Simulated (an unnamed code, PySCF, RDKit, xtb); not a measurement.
# CH7NO2Si: a search for the lowest isomer

Only the formula CH7NO2Si is given. Aim: find the structure of lowest free energy at 400 K, then its properties.

The funnel: GFN2-xTB relaxations, single points with a density functional, relaxations at B3LYP/6-31G*, harmonic vibrations, and a last energy at a higher level. All values are calculated.

7 further runs of the same task are left out: 7 set aside as unsound or not needed.

## 1. Candidates

All bonding patterns within simple valence rules are listed by program: one Lewis structure each, at most two rings and one unusual centre or charged pair. O–O, O–halogen and N–halogen bonds and N–N–N chains are not drawn. That gives 53 candidates.

c003 CN[SiH](O)O; c034 N[Si@H](O)CO; c044 [O-][NH2+]OC[SiH3]; c052 OCON[SiH3]; c057 C[Si@H](O)[NH2+][O-]; c081 N[C@H](O)O[SiH3]; c106 CN(O)[SiH2]O; c125 CO[SiH2]ON; c127 NO[SiH2]CO; c134 ONC[SiH2]O; c154 CON(O)[SiH3]; c190 ON[C@H](O)[SiH3]; c201 NOC[SiH2]O; c209 C[N@H+]([O-])O[SiH3]; c231 [O-][NH2+]CO[SiH3]; c245 NOCO[SiH3]; c269 CONO[SiH3]; c280 C[N@+]([O-])(O)[SiH3]; c283 OCN(O)[SiH3]; c291 CO[SiH2]NO; c298 [O-][N@H+]([SiH3])CO; c324 CO[Si@H](N)O; c332 CN(O)O[SiH3]; c334 [O-][NH2+][C@H](O)[SiH3]; c342 NO[C@H](O)[SiH3]; c352 ONOC[SiH3]; c355 [O-][NH2+]C[SiH2]O; c367 CNO[SiH2]O; c375 N[SiH2]OCO; c408 ONCO[SiH3]; c505 C[Si@H](O)ON; c524 OCNO[SiH3]; c534 C[SiH2]N(O)O; c546 NC[SiH](O)O; c569 NC(O)(O)[SiH3]; c596 OC[SiH2]NO; c621 C[N@H+]([O-])[SiH2]O; c659 C[Si](N)(O)O; c723 N[C@H](O)[SiH2]O; c737 CO[SiH2][NH2+][O-]; and 13 more.

Candidates are built by distance geometry, with a force field where one applies, in up to four conformers (letters a to d).

## 2. Cheap relaxation of all starts

All 98 starts are relaxed the same way. One of them, c324b (enumerated, embedded by distance geometry and MMFF94), in full:

The input, start.xyz:

```xyz
12
c324b
C     -0.938214    -0.444290    -1.243328
N      0.477190     2.494771    -0.505754
O     -0.925966     0.275772    -0.021863
O     -1.188725     2.465546     1.459679
Si    -1.062843     1.882094    -0.074073
H     -1.877374    -0.267858    -1.783824
H     -0.862251    -1.485732    -1.049947
H     -0.051508    -0.210836    -1.833025
H     -2.083313     2.405160    -0.966905
H      0.473185     3.492680    -0.388378
H      1.167896     2.095598     0.132612
H     -1.354589     1.775916     2.112663
```

Launch:

```sh
$ xtb start.xyz --gfn 2 --opt
```

The program printed, shortened:

```text
* xtb version 6.7.1
[...]
          :  # basis functions                  33          :
[...]
          :  # electrons                        32          :
[...]
          :  Hamiltonian                  GFN2-xTB          :
[...]
          :  net charge                          0          :
          :  unpaired electrons                  0          :
[...]
   *** convergence criteria satisfied after 12 iterations ***
[...]
   *** GEOMETRY OPTIMIZATION CONVERGED AFTER 20 ITERATIONS ***
[...]
   *** convergence criteria satisfied after 3 iterations ***
[...]
         ::                     SUMMARY                     ::
         :::::::::::::::::::::::::::::::::::::::::::::::::::::
         :: total energy             -18.600862846649 Eh    ::
         :: gradient norm              0.000576836842 Eh/a0 ::
         :: HOMO-LUMO gap              7.276933237033 eV    ::
         ::.................................................::
         :: SCC energy               -18.767570857145 Eh    ::
         :: -> isotropic ES            0.072703602246 Eh    ::
         :: -> anisotropic ES          0.001604432857 Eh    ::
         :: -> anisotropic XC          0.000466562596 Eh    ::
         :: -> dispersion             -0.006345709740 Eh    ::
         :: repulsion energy           0.166708010497 Eh    ::
         :: add. restraining           0.000000000000 Eh    ::
         :: total charge               0.000000000000 e     ::
         :::::::::::::::::::::::::::::::::::::::::::::::::::::
[...]
        16        2.0000           -0.3821543             -10.3989 (HOMO)
        17                         -0.1147320              -3.1220 (LUMO)
[...]
          | TOTAL ENERGY              -18.600862846649 Eh   |
          | GRADIENT NORM               0.000576836842 Eh/α |
          | HOMO-LUMO GAP               7.276933237033 eV   |
           -------------------------------------------------
[...]
```

## 3. Distinct minima at GFN2-xTB

98 of the 98 relaxations converged; 4 ended on a minimum already found. 94 distinct structures remain, the lowest 22 here:

| label | start | SMILES after | spin | energy (kcal/mol) | note |
| --- | --- | --- | --- | --- | --- |
| c003b | drawn | CN[SiH](O)O | singlet | 0.0 |  |
| c003a | drawn | CN[SiH](O)O | singlet | 0.1 |  |
| c324b | drawn | CO[Si@H](N)O | singlet | 3.8 |  |
| c324a | drawn | CO[Si@H](N)O | singlet | 4.0 |  |
| c659a | drawn | C[Si](N)(O)O | singlet | 7.4 |  |
| c818a | drawn | NCO[SiH2]O | singlet | 12.2 |  |
| c818b | drawn | NCO[SiH2]O | singlet | 13.8 |  |
| c546a | drawn | NC[SiH](O)O | singlet | 25.1 |  |
| c546b | drawn | NC[SiH](O)O | singlet | 25.9 |  |
| c982b | drawn | OCN[SiH2]O | singlet | 29.8 |  |
| c375b | drawn | N[SiH2]OCO | singlet | 31.7 |  |
| c982a | drawn | OCN[SiH2]O | singlet | 32.2 |  |
| c375a | drawn | N[SiH2]OCO | singlet | 33.4 |  |
| c081a | drawn | N[C@H](O)O[SiH3] | singlet | 37.4 |  |
| c034b | drawn | N[Si@H](O)CO | singlet | 43.2 |  |
| c367b | drawn | CNO[SiH2]O | singlet | 43.3 |  |
| c367a | drawn | CNO[SiH2]O | singlet | 44.5 |  |
| c034a | drawn | N[Si@H](O)CO | singlet | 45.0 |  |
| c621b | drawn | CNO[SiH2]O | singlet | 45.4 | bonds changed |
| c749a | drawn | OC(O)N[SiH3] | singlet | 53.0 |  |
| c749b | drawn | OC(O)N[SiH3] | singlet | 53.1 |  |
| c737a | drawn | CO[SiH2]ON | singlet | 53.4 | bonds changed |

## 4. Screening with a density functional

A choice of the minima (the low ones first, few conformers of a pattern, up to a cap) and the lowest that fell apart get a single point at r2SCAN-D4/def2-SVP on the tight-binding geometry, and one at HF/STO-3G for comparison. The lowest singlets are also tried as triplets at the same geometry (label ending in t). The first, c003b:

The input, input.yaml:

```yaml
crystal:
  periodic: [false, false, false]
  atoms:
    - symbol: C
      position_ang: [1.324623, 1.974789, 0.881900]
    - symbol: N
      position_ang: [1.411131, 1.098482, -0.262068]
    - symbol: O
      position_ang: [-0.591654, -0.817068, 0.125837]
    - symbol: O
      position_ang: [0.513342, -0.593407, -2.211409]
    - symbol: Si
      position_ang: [0.053160, 0.265896, -0.900855]
    - symbol: H
      position_ang: [1.322981, 1.429625, 1.832078]
    - symbol: H
      position_ang: [0.398328, 2.540264, 0.815426]
    - symbol: H
      position_ang: [2.164120, 2.673493, 0.882069]
    - symbol: H
      position_ang: [2.298647, 0.616747, -0.284145]
    - symbol: H
      position_ang: [-0.935306, 1.281079, -1.247656]
    - symbol: H
      position_ang: [-1.053949, -1.575802, -0.219489]
    - symbol: H
      position_ang: [0.982284, -0.145225, -2.907218]
basis:
  gaussian: {orbitals: def2-SVP}
hamiltonian: {xc: r2scan, dispersion: d4}
scf: {lower_state_search: off}
```

Launch:

```sh
$ dft run input.yaml --threads 2 --pin off --max-ram 4350MiB --events-out events.jsonl --progress --plain --runs-dir runs
```

The program printed, shortened:

```text
Warning: RAYON_NUM_THREADS=2 ignored (pool sized by the plan → 2); use --threads N
Functional definition: r2SCAN
  name "r2SCAN"
[...]
1218 factors; their error is unknown
[...]
mean field -14603.75714804 eV, -536.6781764084 hartree, gradient 5.1e-6 eV, S^2 0.000000; 0 other end points of the search recorded, 0 dependent functions left out
reference -14603.75715847 eV, -536.6781767915 hartree; 25, 25 occupied and 84, 84 virtual orbitals, 1218 factors
Total energy: -14603.81504419 eV, -536.6803040525 hartree
Checks for a lower state left out: stability, starts, cluster_reference, orbital_swaps, neighbouring_geometries, increment
```

Run time: 1.9 s. Hardware: 2 threads of Arm Neoverse V1, shared host.

Relative energies in kcal/mol, each column from its lowest structure that stays in one piece:

| label | SMILES | spin | GFN2-xTB | HF/STO-3G | r2SCAN-D4/def2-SVP |
| --- | --- | --- | --- | --- | --- |
| c659a | C[Si](N)(O)O | singlet | 7.4 | 0.0 | 0.0 |
| c003b | CN[SiH](O)O | singlet | 0.0 | 16.9 | 20.1 |
| c003a | CN[SiH](O)O | singlet | 0.1 | 18.4 | 21.7 |
| c324a | CO[Si@H](N)O | singlet | 4.0 | 13.9 | 22.3 |
| c324b | CO[Si@H](N)O | singlet | 3.8 | 13.6 | 23.0 |
| c818b | NCO[SiH2]O | singlet | 13.8 | 35.2 | 45.8 |
| c818a | NCO[SiH2]O | singlet | 12.2 | 34.9 | 47.2 |
| c044b | C=O.NO[SiH3] | singlet | 109.7 | 117.8 | 143.4 |
| c659at | C[Si](N)(O)O | triplet | – | – | 159.3 |
| c003bt | CN[SiH](O)O | triplet | – | – | 168.5 |

## 5. A second chance for lost patterns

Some ordinary bonding patterns rearranged or fell apart under GFN2-xTB. Their starts are relaxed at r2SCAN-D4/def2-SVP instead (label ending in r). The first, c057ar:

The input, input.yaml:

```yaml
crystal:
  periodic: [false, false, false]
  atoms:
    - {symbol: C, position_ang: [1.351722, -1.088595, -0.663236]}
    - {symbol: "N", position_ang: [1.248956, 0.946383, 1.534669]}
    - {symbol: O, position_ang: [-0.768888, -0.855152, 1.279983]}
    - {symbol: O, position_ang: [0.371247, 1.795385, 0.993343]}
    - {symbol: Si, position_ang: [0.849492, -0.674551, 1.067411]}
    - {symbol: H, position_ang: [2.476742, -0.928926, -0.827916]}
    - {symbol: H, position_ang: [0.871785, -0.362555, -1.363112]}
    - {symbol: H, position_ang: [1.143517, -2.040145, -0.997331]}
    - {symbol: H, position_ang: [1.574526, -1.601461, 1.982955]}
    - {symbol: H, position_ang: [-1.248426, 0.024716, 1.105612]}
    - {symbol: H, position_ang: [1.316093, 0.941154, 2.555515]}
    - {symbol: H, position_ang: [2.235393, 1.125370, 1.260097]}
basis:
  gaussian:
    orbitals: def2-SVP
hamiltonian:
  xc: r2scan
  dispersion: d4
scf:
  lower_state_search: off
relax:
  f_tol: 0.01
```

Launch:

```sh
$ dft run input.yaml --threads 2 --pin off --max-ram 4350MiB --events-out events.jsonl --progress --plain --runs-dir runs
```

The program printed, shortened:

```text
Warning: RAYON_NUM_THREADS=2 ignored (pool sized by the plan → 2); use --threads N
[...]
[... 2 set-up lines as earlier in the session ...]
[...]
1218 factors; their error is unknown
[...]
mean field -14599.78032364 eV, -536.5320308074 hartree, gradient 7.2e-6 eV, S^2 0.000000; 0 other end points of the search recorded, 0 dependent functions left out
[...]
reference -14599.78033321 eV, -536.5320311589 hartree; 25, 25 occupied and 84, 84 virtual orbitals, 1218 factors
[...]
Atom 8 at     1.361652    -1.772835     1.982381 Å, force     0.001663     0.003283    -0.002047 eV/Å
Atom 9 at    -0.719494     0.697759     1.462638 Å, force    -0.000335    -0.002103    -0.001433 eV/Å
Atom 10 at     1.681342     0.937828     2.372098 Å, force     0.003365     0.005722     0.003540 eV/Å
Atom 11 at     1.681083     1.414496     0.793570 Å, force    -0.006227    -0.004138     0.001016 eV/Å
Dipole moment:     1.121069     0.241614    -0.088215 e Å
Checks for a lower state left out: stability, starts, cluster_reference, orbital_swaps, neighbouring_geometries, increment
```

Run time: 78 s. Hardware: 2 threads of Arm Neoverse V1, shared host.

Energies at r2SCAN-D4/def2-SVP after that relaxation, from the lowest structure of the screen (which was not relaxed at this level):

| label | SMILES | spin | energy (kcal/mol) |
| --- | --- | --- | --- |
| c057ar | C[Si@H]([O-])[NH2+]O | singlet | 94.1 |

## 6. Relaxing the best candidates

3 candidates are relaxed at B3LYP/6-31G* (chosen among the lowest in one piece). The first, c659a:

The input, input.yaml:

```yaml
crystal:
  periodic: [false, false, false]
  atoms:
    - {symbol: C, position_ang: [-0.633716, 1.459709, 0.129354]}
    - {symbol: "N", position_ang: [2.061033, 0.483163, 0.671574]}
    - {symbol: O, position_ang: [0.517906, -0.963103, -1.069961]}
    - {symbol: O, position_ang: [1.442431, 1.294062, -1.925225]}
    - {symbol: Si, position_ang: [0.875805, 0.558734, -0.582779]}
    - {symbol: H, position_ang: [-1.481873, 1.398509, -0.546668]}
    - {symbol: H, position_ang: [-0.423616, 2.511549, 0.292292]}
    - {symbol: H, position_ang: [-0.939904, 1.036466, 1.080587]}
    - {symbol: H, position_ang: [2.915991, -0.008844, 0.462796]}
    - {symbol: H, position_ang: [2.284323, 1.340551, 1.148996]}
    - {symbol: H, position_ang: [0.231395, -1.593744, -0.416379]}
    - {symbol: H, position_ang: [1.074026, 1.055861, -2.771685]}
basis:
  gaussian:
    orbitals: 6-31G_st_-spherical.json
hamiltonian:
  xc: {name: B3LYP}
scf:
  lower_state_search: "off"
relax:
  f_tol: 0.003
```

The basis set 6-31G* is read from a file made from the Basis Set Exchange's data (not shown).

Launch:

```sh
$ dft run input.yaml --threads 2 --pin off --max-ram 4350MiB --events-out events.jsonl --progress --plain --runs-dir runs
```

The program printed, shortened:

```text
Warning: RAYON_NUM_THREADS=2 ignored (pool sized by the plan → 2); use --threads N
[...]
Functional definition: B3LYP
  name "B3LYP"
[...]
1006 factors; integrals over basis functions are off by at most 3.9e-4 eV
[...]
mean field -14616.00657933 eV, -537.1283347054 hartree, gradient 2.8e-6 eV, S^2 0.000000; 0 other end points of the search recorded, 0 dependent functions left out
[...]
Atom 8 at     2.936117     0.091575     0.324009 Å, force    -0.000236    -0.000119    -0.000262 eV/Å
Atom 9 at     2.123378     1.185408     1.270696 Å, force    -0.000257    -0.000192    -0.000472 eV/Å
Atom 10 at     0.499847    -1.628091    -0.419440 Å, force     0.000049     0.000074     0.000129 eV/Å
Atom 11 at     1.419084     0.793439    -2.738760 Å, force     0.000156    -0.000320     0.000054 eV/Å
Dipole moment:     0.245869    -0.143710     0.269047 e Å
Checks for a lower state left out: stability, starts, cluster_reference, orbital_swaps, neighbouring_geometries, increment
```

Wall time 48 s (2 threads of Arm Neoverse V1, shared host).

Energy change by step (eV): 0.0000, -0.0439, -0.0625, -0.0690, -0.0715, -0.0755, -0.0785, -0.0779, -0.0815, -0.0844, -0.0862, -0.0870, -0.0872, -0.0874, -0.0874, -0.0876, -0.0872, -0.0876, -0.0877, -0.0877, -0.0877, -0.0877.

After the run. Bond lengths: C1–Si5 1.869 Å, N2–Si5 1.734 Å, O3–Si5 1.671 Å, O4–Si5 1.666 Å, C1–H6 1.095 Å, C1–H7 1.097 Å, C1–H8 1.096 Å, N2–H9 1.015 Å, N2–H10 1.014 Å, O3–H11 0.968 Å, O4–H12 0.968 Å. Some angles: C1–Si5–N2 107.5°, C1–Si5–O3 115.2°, C1–Si5–O4 107.2°, N2–Si5–O3 107.0°, N2–Si5–O4 116.5°, O3–Si5–O4 103.7°, Si5–C1–H6 110.2°, Si5–C1–H7 111.0°, Si5–C1–H8 112.0°, Si5–N2–H9 119.2°.

## 7. Ranking at B3LYP/6-31G*

| label | spin | r2SCAN-D4/def2-SVP (kcal/mol) | B3LYP/6-31G*, relaxed (kcal/mol) | time |
| --- | --- | --- | --- | --- |
| c659a | singlet | 0.0 | 0.0 | 48 s |
| c003a | singlet | 21.7 | 16.1 | 55 s |
| c003b | singlet | 20.1 | 16.8 | 37 s |

c659a: Bond lengths: C1–Si5 1.869 Å, N2–Si5 1.734 Å, O3–Si5 1.671 Å, O4–Si5 1.666 Å, C1–H6 1.095 Å, C1–H7 1.097 Å, C1–H8 1.096 Å, N2–H9 1.015 Å, N2–H10 1.014 Å, O3–H11 0.968 Å, O4–H12 0.968 Å. Some angles: C1–Si5–N2 107.5°, C1–Si5–O3 115.2°, C1–Si5–O4 107.2°, N2–Si5–O3 107.0°, N2–Si5–O4 116.5°, O3–Si5–O4 103.7°, Si5–C1–H6 110.2°, Si5–C1–H7 111.0°, Si5–C1–H8 112.0°, Si5–N2–H9 119.2°.

c003a: Bond lengths: C1–N2 1.457 Å, N2–Si5 1.713 Å, O3–Si5 1.664 Å, O4–Si5 1.662 Å, C1–H6 1.095 Å, C1–H7 1.100 Å, C1–H8 1.098 Å, N2–H9 1.013 Å, Si5–H10 1.485 Å, O3–H11 0.967 Å, O4–H12 0.969 Å. Some angles: C1–N2–Si5 126.6°, N2–Si5–O3 102.6°, N2–Si5–O4 109.9°, O3–Si5–O4 115.4°, C1–N2–H9 114.5°, Si5–N2–H9 117.1°, N2–C1–H6 109.3°, N2–C1–H7 113.2°, N2–C1–H8 111.3°, N2–Si5–H10 118.4°.

c003b: Bond lengths: C1–N2 1.460 Å, N2–Si5 1.716 Å, O3–Si5 1.660 Å, O4–Si5 1.667 Å, C1–H6 1.100 Å, C1–H7 1.094 Å, C1–H8 1.098 Å, N2–H9 1.015 Å, Si5–H10 1.484 Å, O3–H11 0.968 Å, O4–H12 0.967 Å. Some angles: C1–N2–Si5 125.4°, N2–Si5–O3 113.5°, N2–Si5–O4 111.6°, O3–Si5–O4 103.2°, C1–N2–H9 113.1°, Si5–N2–H9 117.8°, N2–C1–H6 112.9°, N2–C1–H7 109.2°, N2–C1–H8 111.3°, N2–Si5–H10 104.8°.

## 8. Harmonic analysis of the finalists

The lowest few in one piece go on as finalists. Harmonic vibrations at B3LYP/6-31G* test each finalist and give the zero-point energy and the thermal terms. The first, c659a:

The input, input.yaml:

```yaml
crystal:
  periodic: [false, false, false]
  atoms:
    - {symbol: C, position_ang: [-0.638578, 1.523029, 0.173580]}
    - {symbol: N, position_ang: [2.020899, 0.432110, 0.599525]}
    - {symbol: O, position_ang: [0.408483, -0.963556, -1.116876]}
    - {symbol: O, position_ang: [1.192065, 1.379739, -2.003244]}
    - {symbol: Si, position_ang: [0.778552, 0.581963, -0.600466]}
    - {symbol: H, position_ang: [-1.507841, 1.512689, -0.492505]}
    - {symbol: H, position_ang: [-0.367735, 2.572308, 0.341673]}
    - {symbol: H, position_ang: [-0.940471, 1.092301, 1.134711]}
    - {symbol: H, position_ang: [2.936117, 0.091575, 0.324009]}
    - {symbol: H, position_ang: [2.123378, 1.185408, 1.270696]}
    - {symbol: H, position_ang: [0.499847, -1.628091, -0.419440]}
    - {symbol: H, position_ang: [1.419084, 0.793439, -2.738760]}
basis:
  gaussian:
    orbitals: 6-31G_st_-spherical.json
magnetization:
  spin_polarized: false
hamiltonian:
  xc: {name: B3LYP}
scf:
  lower_state_search: off
phonons: {}
```

The basis set 6-31G* is read from a file made from the Basis Set Exchange's data (not shown).

Launch:

```sh
$ dft run input.yaml --threads 2 --pin off --max-ram 4350MiB --events-out events.jsonl --progress --plain --runs-dir runs
```

The program printed, shortened:

```text
Warning: RAYON_NUM_THREADS=2 ignored (pool sized by the plan → 2); use --threads N
[... 2 set-up lines as earlier in the session ...]
[...]
1009 factors; integrals over basis functions are off by at most 4.0e-4 eV
[...]
mean field -14616.09434341 eV, -537.1315599756 hartree, gradient 6.6e-6 eV, S^2 0.000000; 0 other end points of the search recorded, 0 dependent functions left out
[...]
Atom 11 at     1.419084     0.793439    -2.738760 Å, force     0.000149    -0.000356     0.000017 eV/Å
Dipole moment:     0.245862    -0.143717     0.269053 e Å
Vibrations: 79.06 127.86 211.10 224.91 251.57 284.82 312.54 335.03 391.73 503.24 660.47 750.90 791.67 814.86 851.00 872.29 881.35 963.78 983.17 1340.92 1498.27 1498.58 1631.47 3051.59 3121.65 3133.16 3543.00 3632.22 3799.22 3800.16 cm⁻¹, zero-point energy 2.500861 eV
Checks for a lower state left out: stability, starts, cluster_reference, orbital_swaps, neighbouring_geometries, increment
```

Run time: 2.1 min. Hardware: 2 threads of Arm Neoverse V1, shared host.

## 9. Thermal terms of the finalists

At 400 K and 1 atm, ideal gas, rigid rotor and harmonic oscillator:

| label | SMILES | spin | point group | lowest mode (cm⁻¹) | zero-point (kcal/mol) | G − E (kcal/mol) |
| --- | --- | --- | --- | --- | --- | --- |
| c659a | C[Si](N)(O)O | singlet | C1 | 79 | 57.7 | 28.0 |
| c003a | CN[SiH](O)O | singlet | C1 | 80 | 58.1 | 28.9 |
| c003b | CN[SiH](O)O | singlet | C1 | 58 | 57.8 | 27.9 |

Chiral structures get −RT ln 2 for their mirror image.

## 10. The final energy

Each finalist gets a single point at CCSD(T)/def2-SVP + MP2/def2-TZVPP - MP2/def2-SVP.

c659a, CCSD(T)/def2-SVP:

input.yaml, as its differences from that of step 8:

```diff
@@ -1 +1,4 @@
+basis:
+  gaussian:
+    orbitals: def2-SVP
 crystal:
@@ -15,11 +18,4 @@
     - {symbol: H, position_ang: [1.419084, 0.793439, -2.738760]}
-basis:
-  gaussian:
-    orbitals: 6-31G_st_-spherical.json
-magnetization:
-  spin_polarized: false
-hamiltonian:
-  xc: {name: B3LYP}
-scf:
-  lower_state_search: off
-phonons: {}
+correlation:
+  method: ccsd_t
+  frozen_orbitals: {C: 1, H: 0, O: 1, "N": 1, Si: 5}
```

Launch:

```sh
$ dft run input.yaml --threads 2 --pin off --max-ram 4350MiB --events-out events.jsonl --progress --plain --runs-dir runs
```

The program printed, shortened:

```text
Warning: RAYON_NUM_THREADS=2 ignored (pool sized by the plan → 2); use --threads N
Functional definition: HF
  name "HF"
[...]
1079 factors; integrals over basis functions are off by at most 1.3e-3 eV
[...]
mean field -14555.77450869 eV, -534.9148469362 hartree, gradient 2.2e-6 eV, S^2 0.000000; 0 other end points of the search recorded, 0 dependent functions left out
9 core orbitals not correlated: weight in the atoms' cores, before any rotation towards them, 1.000 or more for the frozen orbitals, at most 0.000 for the correlated occupied ones
reference -14555.77450869 eV, -534.9148469362 hartree; 16, 16 occupied and 84, 84 virtual orbitals, 1079 factors
second order -21.36105646 eV of doubles, -0.00000000 eV of singles
cycle   1  -21.92885585 eV  change   -5.7e-1 eV  update   9.1e-2
[...]
cycle   9  -22.50178067 eV  change    3.7e-6 eV  update   1.0e-5
perturbative correction -0.51788251 eV, -0.0190318313 hartree
Total energy: -14578.79417188 eV, -535.7608039549 hartree
```

Wall time 12 s (2 threads of Arm Neoverse V1, shared host).

## 11. c659a at MP2/def2-TZVPP

The input, input.yaml:

```yaml
crystal:
  periodic: [false, false, false]
  atoms:
    - symbol: C
      position_ang: [-0.638578, 1.523029, 0.173580]
    - symbol: "N"
      position_ang: [2.020899, 0.432110, 0.599525]
    - symbol: O
      position_ang: [0.408483, -0.963556, -1.116876]
    - symbol: O
      position_ang: [1.192065, 1.379739, -2.003244]
    - symbol: Si
      position_ang: [0.778552, 0.581963, -0.600466]
    - symbol: H
      position_ang: [-1.507841, 1.512689, -0.492505]
    - symbol: H
      position_ang: [-0.367735, 2.572308, 0.341673]
    - symbol: H
      position_ang: [-0.940471, 1.092301, 1.134711]
    - symbol: H
      position_ang: [2.936117, 0.091575, 0.324009]
    - symbol: H
      position_ang: [2.123378, 1.185408, 1.270696]
    - symbol: H
      position_ang: [0.499847, -1.628091, -0.419440]
    - symbol: H
      position_ang: [1.419084, 0.793439, -2.738760]
basis:
  gaussian: {orbitals: def2-TZVPP}
magnetization: {spin_polarized: false, initial_magnetization: 0}
correlation: {method: mp2, frozen_orbitals: {C: 1, H: 0, O: 1, "N": 1, Si: 5}}
```

Launch:

```sh
$ dft run input.yaml --threads 2 --pin off --max-ram 4350MiB --events-out events.jsonl --progress --plain --runs-dir runs
```

The program printed, shortened:

```text
Warning: RAYON_NUM_THREADS=2 ignored (pool sized by the plan → 2); use --threads N
[... 2 set-up lines as earlier in the session ...]
[...]
1561 factors; integrals over basis functions are off by at most 1.1e-3 eV
[...]
mean field -14567.28701125 eV, -535.3379236015 hartree, gradient 2.3e-6 eV, S^2 0.000000; 0 other end points of the search recorded, 0 dependent functions left out
9 core orbitals not correlated: weight in the atoms' cores, before any rotation towards them, 1.000 or more for the frozen orbitals, at most 0.000 for the correlated occupied ones
reference -14567.28701125 eV, -535.3379236015 hartree; 16, 16 occupied and 239, 239 virtual orbitals, 1561 factors
second order -27.14359122 eV of doubles, -0.00000000 eV of singles
Total energy: -14594.43060246 eV, -536.3354321801 hartree
```

Wall time 6.9 s (2 threads of Arm Neoverse V1, shared host).

[end of part 1 of 2]
